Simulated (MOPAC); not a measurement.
**AM1 run of C2H6FGeN (SMILES C[N](C)[Ge][F])**

Aim: the vertical ionisation energy of C2H6FGeN at AM1, from 2 runs. 

The calculation is run with MOPAC 23.2.5.

8 further runs of the same task are left out: 8 set aside as unsound or not needed.

**1. Starting point**

C2H6FGeN has 11 atoms, charge 0, and is taken as a singlet. As SMILES, `C[N](C)[Ge][F]`. The shape was relaxed beforehand at AM1. This is one conformer, not always the lowest.

Bond lengths: C1–N2 1.423 Å, N2–C3 1.422 Å, N2–Ge4 1.800 Å, Ge4–F5 1.686 Å, C1–H6 1.126 Å, C1–H7 1.124 Å, C1–H8 1.126 Å, C3–H9 1.126 Å, C3–H10 1.123 Å, C3–H11 1.126 Å. Some angles: C1–N2–C3 115.4°, C1–N2–Ge4 123.4°, C3–N2–Ge4 121.2°, N2–Ge4–F5 103.5°, N2–C1–H6 111.2°, N2–C1–H7 110.2°, N2–C1–H8 111.2°, N2–C3–H9 111.2°, N2–C3–H10 109.9°, N2–C3–H11 111.2°.

**2. The harmonic vibrations at AM1**

File job.mop:

```
am1 thermo(298,398,100) force threads=1 aux(precision=6)
C2H6FGeN frequencies
C[N](C)[Ge][F]
C -0.915694 1 0.645283 1 -0.219190 1
N 0.329585 1 0.035209 1 0.101960 1
C 0.355732 1 -1.383704 1 0.004850 1
Ge 1.790331 1 0.963565 1 0.597940 1
F 1.267454 1 2.566490 1 0.561754 1
H -1.222614 1 0.413228 1 -1.277613 1
H -0.840877 1 1.761333 1 -0.109574 1
H -1.736843 1 0.277140 1 0.457856 1
H 0.113365 1 -1.725423 1 -1.040656 1
H 1.375453 1 -1.766437 1 0.276704 1
H -0.398157 1 -1.853897 1 0.697080 1
```

Command:

```sh
$ mopac job.mop
```

job.out:

```text
MOPAC v23.2.5
AM1 CALCULATION RESULTS

 *  AM1        - The AM1 Hamiltonian to be used
 *  FORCE      - FORCE CALCULATION SPECIFIED
 *  THREADS=1  - MULTI-THREADING NOT USED
 *  AUX        - OUTPUT AUXILIARY INFORMATION
 *  THERMO     - THERMODYNAMIC QUANTITIES TO BE CALCULATED
am1 thermo(298,398,100) force threads=1 aux(precision=6)
 C2H6FGeN frequencies
 C[N](C)[Ge][F]
   ATOM   CHEMICAL          X               Y               Z
  NUMBER   SYMBOL      (ANGSTROMS)     (ANGSTROMS)     (ANGSTROMS)

     1       C         -0.91569400  *   0.64528300  *  -0.21919000  *
     2       N          0.32958500  *   0.03520900  *   0.10196000  *
     3       C          0.35573200  *  -1.38370400  *   0.00485000  *
[... 7 lines of this table left out ...]
    11       H         -0.39815700  *  -1.85389700  *   0.69708000  *

          CARTESIAN COORDINATES

    NO.       ATOM           X           Y           Z

     1         C         -0.9157      0.6453     -0.2192
     2         N          0.3296      0.0352      0.1020
     3         C          0.3557     -1.3837      0.0049
[... 7 lines of this table left out ...]
    11         H         -0.3982     -1.8539      0.6971

           Empirical Formula: C2 H6 N Ge F  =    11 atoms

      MOLECULAR POINT GROUP   :   Cs

      RHF CALCULATION, NO. OF DOUBLY OCCUPIED LEVELS = 15

          HEAT OF FORMATION =     -57.244294 KCALS/MOLE

          CARTESIAN COORDINATE DERIVATIVES

   NUMBER  ATOM         X            Y            Z

     1       C     -0.011703     0.003141    -0.014430
     2       N      0.002318    -0.001043    -0.006415
     3       C      0.011442     0.005215    -0.005187
[... 7 lines of this table left out ...]
    11       H     -0.001015     0.009042    -0.002028

 DIPOLE           X         Y         Z       TOTAL
 POINT-CHG.     3.818     1.053     0.000     3.961
 HYBRID        -4.541     0.803    -0.002     4.611
 SUM           -0.722     1.856    -0.002     1.992

          GRADIENT NORM =   0.03967

          MOLECULAR WEIGHT =  135.66

          ROTATIONAL CONSTANTS IN CM(-1)

          A =    0.19551864   B =    0.08366894   C =    0.05997973

           PRINCIPAL MOMENTS OF INERTIA IN UNITS OF 10**(-40)*GRAM-CM**2

          A =      143.1718   B =      334.5656   C =      466.7035

          ORIENTATION OF MOLECULE IN FORCE CALCULATION

    NO.       ATOM         X         Y         Z

     1          C      -1.8363    1.0363   -0.0015
     2          N      -0.4129    1.0363   -0.0015
     3          C       0.1962    2.3217   -0.0015
[... 7 lines of this table left out ...]
    11          H      -0.1056    2.9161   -0.9094

    FIRST DERIVATIVES WILL BE USED IN THE CALCULATION OF SECOND DERIVATIVES

          ESTIMATED TIME TO COMPLETE CALCULATION =        0.00 SECONDS

    FOR POINT-GROUP Cs   THERE ARE   2 UNIQUE SYMMETRY FUNCTIONS.

 STEP:   1 TIME =     0.00 SECS, INTEGRAL =      0.00 TIME LEFT: 172800.00
 STEP:   2 TIME =     0.00 SECS, INTEGRAL =      0.00 TIME LEFT: 172800.00
 STEP:   3 TIME =     0.00 SECS, INTEGRAL =      0.00 TIME LEFT: 172800.00
 STEP:   4 TIME =     0.00 SECS, INTEGRAL =      0.01 TIME LEFT: 172799.99
 STEP:   5 TIME =     0.00 SECS, INTEGRAL =      0.01 TIME LEFT: 172799.99
 STEP:   6 TIME =     0.00 SECS, INTEGRAL =      0.02 TIME LEFT: 172799.98
 STEP:   7 TIME =     0.00 SECS, INTEGRAL =      0.02 TIME LEFT: 172799.98
 STEP:   8 TIME =     0.00 SECS, INTEGRAL =      0.02 TIME LEFT: 172799.98
 STEP:   9 TIME =     0.00 SECS, INTEGRAL =      0.02 TIME LEFT: 172799.98
 STEP:  10 TIME =     0.00 SECS, INTEGRAL =      0.02 TIME LEFT: 172799.98
 STEP:  11 TIME =     0.00 SECS, INTEGRAL =      0.03 TIME LEFT: 172799.97
 STEP:  12 TIME =     0.00 SECS, INTEGRAL =      0.03 TIME LEFT: 172799.97
 STEP:  13 TIME =     0.00 SECS, INTEGRAL =      0.03 TIME LEFT: 172799.97
 STEP:  14 TIME =     0.00 SECS, INTEGRAL =      0.04 TIME LEFT: 172799.96
 STEP:  15 TIME =     0.00 SECS, INTEGRAL =      0.04 TIME LEFT: 172799.96
 STEP:  16 TIME =     0.00 SECS, INTEGRAL =      0.04 TIME LEFT: 172799.96
 STEP:  17 TIME =     0.00 SECS, INTEGRAL =      0.04 TIME LEFT: 172799.96
 STEP:  18 TIME =     0.00 SECS, INTEGRAL =      0.04 TIME LEFT: 172799.96
 STEP:  19 TIME =     0.00 SECS, INTEGRAL =      0.05 TIME LEFT: 172799.95
 STEP:  20 TIME =     0.00 SECS, INTEGRAL =      0.05 TIME LEFT: 172799.95
 STEP:  21 TIME =     0.00 SECS, INTEGRAL =      0.05 TIME LEFT: 172799.95
 STEP:  22                       INTEGRAL =      0.05 TIME LEFT: 172799.95
 STEP:  23                       INTEGRAL =      0.05 TIME LEFT: 172799.95
 STEP:  24                       INTEGRAL =      0.05 TIME LEFT: 172799.95
 STEP:  25 TIME =     0.00 SECS, INTEGRAL =      0.05 TIME LEFT: 172799.95
 STEP:  26 TIME =     0.00 SECS, INTEGRAL =      0.05 TIME LEFT: 172799.95
 STEP:  27 TIME =     0.00 SECS, INTEGRAL =      0.05 TIME LEFT: 172799.95
 STEP:  28 TIME =     0.00 SECS, INTEGRAL =      0.06 TIME LEFT: 172799.94
 STEP:  29 TIME =     0.00 SECS, INTEGRAL =      0.06 TIME LEFT: 172799.94
 STEP:  30 TIME =     0.00 SECS, INTEGRAL =      0.06 TIME LEFT: 172799.94
 STEP:  31                       INTEGRAL =      0.06 TIME LEFT: 172799.94
 STEP:  32                       INTEGRAL =      0.06 TIME LEFT: 172799.94
 STEP:  33                       INTEGRAL =      0.06 TIME LEFT: 172799.94

(To convert to Hartree/Bohr^2, multiply by (10^(-21) x N x a0^2)/(4.184 x 627.51) =  0.0642)

           FORCE MATRIX IN MILLIDYNES/ANGSTROM

                  C  1       N  2       C  3      Ge  4       F  5       H  6
[... 16 lines left out ...]
          HEAT OF FORMATION =     -57.244294 KCALS/MOLE
[... 45 lines left out ...]
           MASS-WEIGHTED COORDINATE ANALYSIS (NORMAL COORDINATES)
[... 45 lines left out ...]
 TRANSITION DIPOLE   0.1206         C  3 -- H  9         +13.2% (458.5%)     70.9%
[... 7 lines left out ...]
 TRANSITION DIPOLE   0.0180         C  3 -- H 11         +29.3% (572.6%)      2.9%
[... 7 lines left out ...]
 TRANSITION DIPOLE   0.0167         C  1 -- H  6         +29.8% (474.2%)      1.1%
[... 7 lines left out ...]
 TRANSITION DIPOLE   0.3325         C  1 -- N  2         +12.0% (212.4%)      0.5%
[... 7 lines left out ...]
 TRANSITION DIPOLE   0.2643         C  1 -- N  2         +18.6% (163.6%)      0.0%
[... 7 lines left out ...]
 TRANSITION DIPOLE   0.6912         C  3 -- Ge 4         +12.1% (178.0%)     66.7%
[... 7 lines left out ...]
 TRANSITION DIPOLE   0.3898         C  1 -- N  2         +13.1% (163.5%)      0.4%
[... 7 lines left out ...]
 TRANSITION DIPOLE   1.0194         C  1 -- N  2         +14.0% (101.0%)      0.4%
[... 7 lines left out ...]
 TRANSITION DIPOLE   2.5108         C  1 -- Ge 4          +4.2% ( 22.2%)     11.8%
[... 7 lines left out ...]
 TRANSITION DIPOLE   0.0663         C  1 -- H  7         +16.4% ( 57.4%)      6.6%
[... 7 lines left out ...]
 TRANSITION DIPOLE   0.0899         C  1 -- H  8         +20.8% ( 61.6%)     10.3%
[... 7 lines left out ...]
 TRANSITION DIPOLE   0.2831         C  3 -- H  9         +20.1% ( 57.1%)     11.1%
[... 7 lines left out ...]
 TRANSITION DIPOLE   0.4500         C  3 -- H 10         +14.4% ( 61.5%)     47.1%
[... 7 lines left out ...]
 TRANSITION DIPOLE   0.0183         C  3 -- H 10         +24.1% ( 43.8%)      0.0%
[... 7 lines left out ...]
 TRANSITION DIPOLE   0.0491         C  1 -- H  7         +23.6% ( 42.8%)      0.0%
[... 5 lines left out ...]
 VIBRATION         16    8A'          ATOM PAIR      ENERGY CONTRIBUTION    RADIAL
 FREQUENCY          1377.79         C  3 -- H 11         +28.7% ( 54.2%)      2.8%
 TRANSITION DIPOLE   0.2894         C  3 -- H  9         +28.7% ( 54.2%)      2.7%
 TRAVEL (Ang.)       0.3614         N  2 -- C  3         +10.0% ( 32.0%)     12.9%
 REDUCED MASS        0.3747         C  3 -- H 10          +6.5% ( 25.7%)     87.8%
 EFFECTIVE MASS      2.7022
 FORCE CONSTANT      0.4191

 VIBRATION         17    9A'          ATOM PAIR      ENERGY CONTRIBUTION    RADIAL
 FREQUENCY          1382.02         C  1 -- H  6         +35.8% ( 54.7%)      2.1%
 TRANSITION DIPOLE   0.1296         C  1 -- H  8         +35.8% ( 54.7%)      2.5%
 TRAVEL (Ang.)       0.3710         C  1 -- H  7          +6.5% ( 23.3%)     87.5%
 REDUCED MASS        0.3546         C  1 -- N  2          +5.6% ( 21.7%)      6.2%
 EFFECTIVE MASS      1.6864
 FORCE CONSTANT      0.3990

 VIBRATION         18   10A'          ATOM PAIR      ENERGY CONTRIBUTION    RADIAL
 FREQUENCY          1398.97         C  1 -- N  2         +22.0% ( 52.0%)     41.3%
 TRANSITION DIPOLE   0.4923         N  2 -- C  3         +20.9% ( 50.7%)     25.9%
 TRAVEL (Ang.)       0.1638         N  2 -- Ge 4         +18.3% ( 47.5%)     99.2%
 REDUCED MASS        1.7961         C  1 -- H  8         +10.1% ( 35.2%)      2.8%
 EFFECTIVE MASS      5.4855         C  1 -- H  6         +10.1% ( 35.2%)      2.8%
 FORCE CONSTANT      2.0711

 VIBRATION         19   11A'          ATOM PAIR      ENERGY CONTRIBUTION    RADIAL
 FREQUENCY          1427.97         C  3 -- H 10         +17.1% ( 39.7%)      0.7%
 TRANSITION DIPOLE   0.0549         C  3 -- H 11         +16.4% ( 38.9%)      0.7%
 TRAVEL (Ang.)       0.4283         C  3 -- H  9         +16.4% ( 38.9%)      0.7%
 REDUCED MASS        0.2575         C  1 -- H  7         +15.3% ( 37.6%)      0.5%
 EFFECTIVE MASS      1.9025
 FORCE CONSTANT      0.3093

 VIBRATION         20   12A'          ATOM PAIR      ENERGY CONTRIBUTION    RADIAL
 FREQUENCY          1495.43         C  1 -- N  2         +15.0% ( 57.0%)     84.9%
 TRANSITION DIPOLE   0.9987         C  1 -- H  7         +14.4% ( 56.0%)      1.9%
 TRAVEL (Ang.)       0.1769         N  2 -- C  3         +11.1% ( 49.2%)     72.7%
 REDUCED MASS        1.4404         C  1 -- H  8          +9.9% ( 46.3%)      5.2%
 EFFECTIVE MASS      7.2272
 FORCE CONSTANT      1.8979

 VIBRATION         21   13A'          ATOM PAIR      ENERGY CONTRIBUTION    RADIAL
 FREQUENCY          1542.37         N  2 -- C  3         +25.8% ( 84.6%)     90.4%
 TRANSITION DIPOLE   1.9428         C  1 -- N  2         +22.1% ( 78.3%)     81.9%
 TRAVEL (Ang.)       0.0925         N  2 -- Ge 4         +11.7% ( 56.9%)      0.3%
 REDUCED MASS        5.1150         C  3 -- H 11          +6.1% ( 41.1%)      5.9%
 EFFECTIVE MASS     12.7940
 FORCE CONSTANT      7.1693

 VIBRATION         22    9A"          ATOM PAIR      ENERGY CONTRIBUTION    RADIAL
 FREQUENCY          2970.78         C  1 -- H  8         +43.1% ( 67.9%)     97.4%
 TRANSITION DIPOLE   0.1506         C  1 -- H  6         +43.1% ( 67.9%)     97.7%
 TRAVEL (Ang.)       0.2383         C  3 -- H  9          +5.6% ( 24.6%)     97.7%
 REDUCED MASS        0.3996         C  3 -- H 11          +5.6% ( 24.6%)     97.6%
 EFFECTIVE MASS      1.4663
 FORCE CONSTANT      2.0780

 VIBRATION         23   10A"          ATOM PAIR      ENERGY CONTRIBUTION    RADIAL
 FREQUENCY          2972.35         C  3 -- H 11         +43.1% ( 67.9%)     97.6%
 TRANSITION DIPOLE   0.0902         C  3 -- H  9         +43.1% ( 67.9%)     97.7%
 TRAVEL (Ang.)       0.2384         C  1 -- H  8          +5.6% ( 24.6%)     97.4%
 REDUCED MASS        0.3993         C  1 -- H  6          +5.6% ( 24.6%)     97.7%
 EFFECTIVE MASS      1.4648
 FORCE CONSTANT      2.0784

 VIBRATION         24   14A'          ATOM PAIR      ENERGY CONTRIBUTION    RADIAL
 FREQUENCY          2994.77         C  1 -- H  7         +53.4% ( 75.7%)     99.0%
 TRANSITION DIPOLE   0.1383         C  1 -- H  6         +21.0% ( 47.5%)     88.3%
 TRAVEL (Ang.)       0.2357         C  1 -- H  8         +21.0% ( 47.5%)     88.9%
 REDUCED MASS        0.4054         C  3 -- H 10          +1.4% ( 12.1%)     98.6%
 EFFECTIVE MASS      1.4835
 FORCE CONSTANT      2.1420

 VIBRATION         25   15A'          ATOM PAIR      ENERGY CONTRIBUTION    RADIAL
 FREQUENCY          3001.64         C  3 -- H 10         +47.7% ( 71.4%)     98.9%
 TRANSITION DIPOLE   0.1137         C  3 -- H  9         +23.9% ( 50.5%)     89.8%
 TRAVEL (Ang.)       0.2452         C  3 -- H 11         +23.9% ( 50.5%)     90.0%
 REDUCED MASS        0.3738         C  1 -- H  7          +1.3% ( 12.0%)     99.2%
 EFFECTIVE MASS      1.4803
 FORCE CONSTANT      1.9841

 VIBRATION         26   16A'          ATOM PAIR      ENERGY CONTRIBUTION    RADIAL
 FREQUENCY          3082.22         C  1 -- H  7         +43.8% ( 63.9%)     98.0%
 TRANSITION DIPOLE   0.1165         C  1 -- H  6         +27.0% ( 50.2%)     95.2%
 TRAVEL (Ang.)       0.2562         C  1 -- H  8         +27.0% ( 50.2%)     95.2%
 REDUCED MASS        0.3332         C  3 -- H 10          +0.8% (  8.5%)     98.3%
 EFFECTIVE MASS      1.1352
 FORCE CONSTANT      1.8653

 VIBRATION         27   17A'          ATOM PAIR      ENERGY CONTRIBUTION    RADIAL
 FREQUENCY          3087.00         C  3 -- H 10         +50.1% ( 68.5%)     98.4%
 TRANSITION DIPOLE   0.0922         C  3 -- H 11         +23.9% ( 47.3%)     94.2%
 TRAVEL (Ang.)       0.2479         C  3 -- H  9         +23.9% ( 47.3%)     94.2%
 REDUCED MASS        0.3554         C  1 -- H  7          +0.5% (  7.1%)     98.2%
 EFFECTIVE MASS      1.1374
 FORCE CONSTANT      1.9956

      SYMMETRY NUMBER FOR POINT-GROUP Cs  =  1

          SYSTEM IS A GROUND STATE

 C[N](C)[Ge][F]
 C2H6FGeN frequencies

          MOLECULE IS NOT LINEAR

          THERE ARE 27 GENUINE VIBRATIONS IN THIS SYSTEM
          THIS THERMODYNAMICS CALCULATION IS LIMITED TO
          MOLECULES WHICH HAVE NO INTERNAL ROTATIONS

                    CALCULATED THERMODYNAMIC PROPERTIES
                                          *
   TEMP. (K)   PARTITION FUNCTION   H.O.F.    ENTHALPY  HEAT CAPACITY ENTROPY
                                   KCAL/MOL   CAL/MOLE    CAL/K/MOL  CAL/K/MOL

 298.00  VIB.     0.6459D+02                  2707.8541    16.0298    17.3697
         ROT.     0.1687D+06                   888.2803     2.9808    26.8982
         INT.     0.1089D+08                  3596.1344    19.0106    44.2678
[... 13 lines of this table left out ...]
         TOT.                      -54.631    7689.6124    28.3006    92.4236

   *: NOTE: HEATS OF FORMATION ARE RELATIVE TO THE
            ELEMENTS IN THEIR STANDARD STATE AT 298K
              (=  Standard Enthalpy of Formation).

            Hvib:  Zero-point energy is not included.
                   frequencies of less than zero cm-1 are not included.
            Hrot = (3/2)RT
            Htra = (3/2)RT + pV = (5/2)RT

            Heat capacity is Cp, not Cv

           FORCE CONSTANT IN CARTESIAN COORDINATES (Millidynes/A)

    ATOM   CHEMICAL       X               Y               Z
   NUMBER   SYMBOL  FORCE CONSTANT  FORCE CONSTANT  FORCE CONSTANT

      1       C       10.395965        8.431530        7.431103
      2       N       11.315696       10.934963        1.551573
      3       C        9.100564        9.796765        7.448465
[... 7 lines of this table left out ...]
     11       H        1.004329        1.994471        3.516032

 *                    *
 * JOB ENDED NORMALLY *
 *                    *

 TOTAL JOB TIME:             0.07 SECONDS

 == MOPAC DONE ==
```

Run time: 0.1 s. Hardware: 1 thread of Intel Xeon 6975P-C (Granite Rapids), shared host.

(Continued in part 2 of 2.)
